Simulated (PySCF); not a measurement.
# C3H9BO3 (trimethyl borate) at 6 levels

Wanted: a comparison of 6 runs (BLYP/6-31G*, M06-2X/6-31G*, M06-L/6-31G*, PBE0/6-31G*, TPSS/6-31G*, revPBE/6-31G*) of C3H9BO3 (trimethyl borate). Input form: a Python script.

The calculation is run with PySCF 2.14.0.

**1. The molecule**

C3H9BO3 has 16 atoms, charge 0, and is taken as a singlet. As SMILES, `COB(OC)OC`. Geometry: relaxed at PBE0-D4/def2-TZVP.

Bond lengths: C1–O2 1.412 Å, O2–B3 1.363 Å, B3–O4 1.363 Å, O4–C5 1.412 Å, B3–O6 1.363 Å, O6–C7 1.412 Å, C1–H8 1.093 Å, C1–H9 1.093 Å, C1–H10 1.090 Å, C5–H11 1.093 Å, C5–H12 1.093 Å, C5–H13 1.090 Å, C7–H14 1.093 Å, C7–H15 1.093 Å, C7–H16 1.090 Å. Some angles: C1–O2–B3 120.2°, O2–B3–O4 120.0°, O2–B3–O6 120.0°, O4–B3–O6 120.0°, B3–O4–C5 120.2°, B3–O6–C7 120.2°, O2–C1–H8 111.3°, O2–C1–H9 111.3°, O2–C1–H10 107.6°, O4–C5–H11 111.3°.

**2. The energy at BLYP/6-31G(d) (spherical functions) (run 1)**

The input, job.py:

```python
from pyscf import gto, dft

mol = gto.M(
    atom='''
C        0.495720      -0.646730      -2.262610
O       -0.175840       0.182850      -1.338690
B        0.000140       0.000100       0.000000
O        0.825800      -0.985800       0.450290
C        1.010960      -1.178550       1.836440
O       -0.650070       0.802840       0.888440
C       -1.506700       1.825270       0.426170
H        1.580410      -0.565040      -2.153520
H        0.214930      -1.695090      -2.131270
H        0.211110      -0.322610      -3.263990
H        1.432620      -0.286900       2.307940
H        0.066710      -1.416360       2.333400
H        1.702440      -2.011880       1.963760
H       -0.965900       2.546210      -0.192620
H       -2.330740       1.415550      -0.163930
H       -1.911590       2.336140       1.300180
''',
    spin=0,
    verbose=3,
    basis='6-31g*',
    max_memory=1860,
    charge=0,
)

ks = dft.RKS(mol, xc='blyp')
ks.grids.level = 5
ks.conv_tol = 1e-10
ks.kernel()
if not ks.converged:
    ks = ks.newton().run(ks.mo_coeff, ks.mo_occ)

e_tot = ks.e_tot
print('E = %.10f Eh' % e_tot)
```

The run is started by

```console
$ OMP_NUM_THREADS=1 python job.py
```

Log:

```text
converged SCF energy = -370.238440273833
E = -370.2384402738 Eh
```

Run time: 1.9 min. Hardware: 1 thread of Intel Xeon at 2.50GHz (Skylake/Cascade Lake), shared host; peak memory 0.66 GiB.

**3. A single-point energy at M06-2X/6-31G(d) (spherical functions) (run 2)**

The input, run.py:

```python
from pyscf import gto, dft

system = gto.M(
    atom='''
C      0.936775    -1.222143    -4.275713
O     -0.332289     0.345536    -2.529757
B      0.000265     0.000189     0.000000
O      1.560536    -1.862892     0.850925
C      1.910438    -2.227137     3.470369
O     -1.228454     1.517148     1.678908
C     -2.847250     3.449260     0.805345
H      2.986542    -1.067771    -4.069563
H      0.406159    -3.203256    -4.027517
H      0.398940    -0.609645    -6.168047
H      2.707259    -0.542162     4.361375
H      0.126064    -2.676532     4.409487
H      3.217145    -3.801902     3.710969
H     -1.825286     4.811640    -0.363999
H     -4.404460     2.675002    -0.309783
H     -3.612382     4.414665     2.456984
''',
    unit='bohr',
    verbose=3,
    charge=0,
    basis='6-31g*',
    max_memory=1860,
)

mf = dft.RKS(system)
mf.xc = 'm06-2x'
mf.conv_tol = 1e-10
mf.grids.level = 5
mf.kernel()
if not mf.converged:
    mf = mf.newton().run(mf.mo_coeff, mf.mo_occ)

etot = mf.e_tot
print(f'total energy: {etot:.8f} hartree')
```

The run is started by

```console
$ OMP_NUM_THREADS=1 python run.py
```

Log:

```text
converged SCF energy = -370.221581964676
total energy: -370.22158196 hartree
```

Wall time 3 min (1 thread of Intel Xeon at 2.50GHz (Skylake/Cascade Lake), shared host); peak memory 0.71 GiB.

**4. A single-point energy at M06-L/6-31G(d) (spherical functions) (run 3)**

The input, job.py:

```python
from pyscf import gto, dft

mol = gto.M(
    atom='''
C      0.936775    -1.222143    -4.275713
O     -0.332289     0.345536    -2.529757
B      0.000265     0.000189     0.000000
O      1.560536    -1.862892     0.850925
C      1.910438    -2.227137     3.470369
O     -1.228454     1.517148     1.678908
C     -2.847250     3.449260     0.805345
H      2.986542    -1.067771    -4.069563
H      0.406159    -3.203256    -4.027517
H      0.398940    -0.609645    -6.168047
H      2.707259    -0.542162     4.361375
H      0.126064    -2.676532     4.409487
H      3.217145    -3.801902     3.710969
H     -1.825286     4.811640    -0.363999
H     -4.404460     2.675002    -0.309783
H     -3.612382     4.414665     2.456984
''',
    unit='bohr',
    basis='6-31g*',
    verbose=4,
    max_memory=1860,
)

myscf = dft.RKS(mol)
myscf.xc = 'm06-l'
myscf.grids.level = 5
myscf.conv_tol = 1e-10
myscf.kernel()
if not myscf.converged:
    myscf = myscf.newton().run(myscf.mo_coeff, myscf.mo_occ)

etot = myscf.e_tot
print('E(%s) = %.9f' % ('M06-L', etot))
```

The run is started by

```console
$ OMP_NUM_THREADS=1 python job.py
```

Log:

```text
PySCF version 2.14.0

[... 84 lines left out ...]
converged SCF energy = -370.318711974676
E(M06-L) = -370.318711975
```

Run time: 3 min. Hardware: 1 thread of Intel Xeon at 2.50GHz (Skylake/Cascade Lake), shared host; peak memory 0.71 GiB.

Runs 4 to 5 aren't shown in full; the table further down has their settings and results.

**5. A single-point energy at revPBE/6-31G(d) (spherical functions) (run 6)**

The input, job.py:

```python
# COB(OC)OC
from pyscf import gto, dft

mol = gto.M(
    atom='''
C    0.495720  -0.646730  -2.262610
O   -0.175840   0.182850  -1.338690
B    0.000140   0.000100   0.000000
O    0.825800  -0.985800   0.450290
C    1.010960  -1.178550   1.836440
O   -0.650070   0.802840   0.888440
C   -1.506700   1.825270   0.426170
H    1.580410  -0.565040  -2.153520
H    0.214930  -1.695090  -2.131270
H    0.211110  -0.322610  -3.263990
H    1.432620  -0.286900   2.307940
H    0.066710  -1.416360   2.333400
H    1.702440  -2.011880   1.963760
H   -0.965900   2.546210  -0.192620
H   -2.330740   1.415550  -0.163930
H   -1.911590   2.336140   1.300180
''',
    max_memory=1860,
    charge=0,
    verbose=4,
    basis='6-31g*',
)

mf = dft.RKS(mol)
mf.xc = 'revpbe'
mf.conv_tol = 1e-10
mf.grids.level = 5
mf.kernel()
if not mf.converged:
    mf = mf.newton().run(mf.mo_coeff, mf.mo_occ)

e_final = mf.e_tot
print('E = %.10f Eh' % e_final)
```

The run is started by

```console
$ OMP_NUM_THREADS=1 python job.py
```

Log:

```text
PySCF version 2.14.0

[... 86 lines left out ...]
converged SCF energy = -370.240623451792
E = -370.2406234518 Eh
```

Wall time 2 min (1 thread of Intel Xeon at 2.50GHz (Skylake/Cascade Lake), shared host); peak memory 0.66 GiB.

**6. The series**

| run | level | energy (Eh) | dipole moment (D) | HOMO energy (eV) | LUMO energy (eV) | wall time |
| --- | --- | --- | --- | --- | --- | --- |
| 1 | BLYP/6-31G* (spherical functions) | -370.238440 | 0.00 | -6.01 | 1.72 | 1.9 min |
| 2 | M06-2X/6-31G* (spherical functions) | -370.221582 | 0.00 | -9.42 | 3.58 | 3 min |
| 3 | M06-L/6-31G* (spherical functions) | -370.318712 | 0.00 | -6.57 | 2.03 | 3 min |
| 4 | PBE0/6-31G* (spherical functions) | -369.950521 | 0.00 | -7.82 | 2.64 | 1.7 min |
| 5 | TPSS/6-31G* (spherical functions) | -370.424824 | 0.00 | -6.28 | 1.79 | 3.2 min |
| 6 | revPBE/6-31G* (spherical functions) | -370.240623 | 0.00 | -6.11 | 1.69 | 2 min |

**7. Summary of results**

```
            quantity          value
 run 6: total energy  -370.24062 Eh
run 6: dipole moment         0.00 D
  run 6: HOMO energy       -6.11 eV
  run 6: LUMO energy        1.69 eV
run 6: HOMO–LUMO gap        7.80 eV
```

The HOMO–LUMO gap runs from 7.73 eV (BLYP/6-31G*) to 13.00 eV (M06-2X/6-31G*). Totals of different functionals can't be ranked against each other. All runs together took 15 min, the longest 3.2 min.
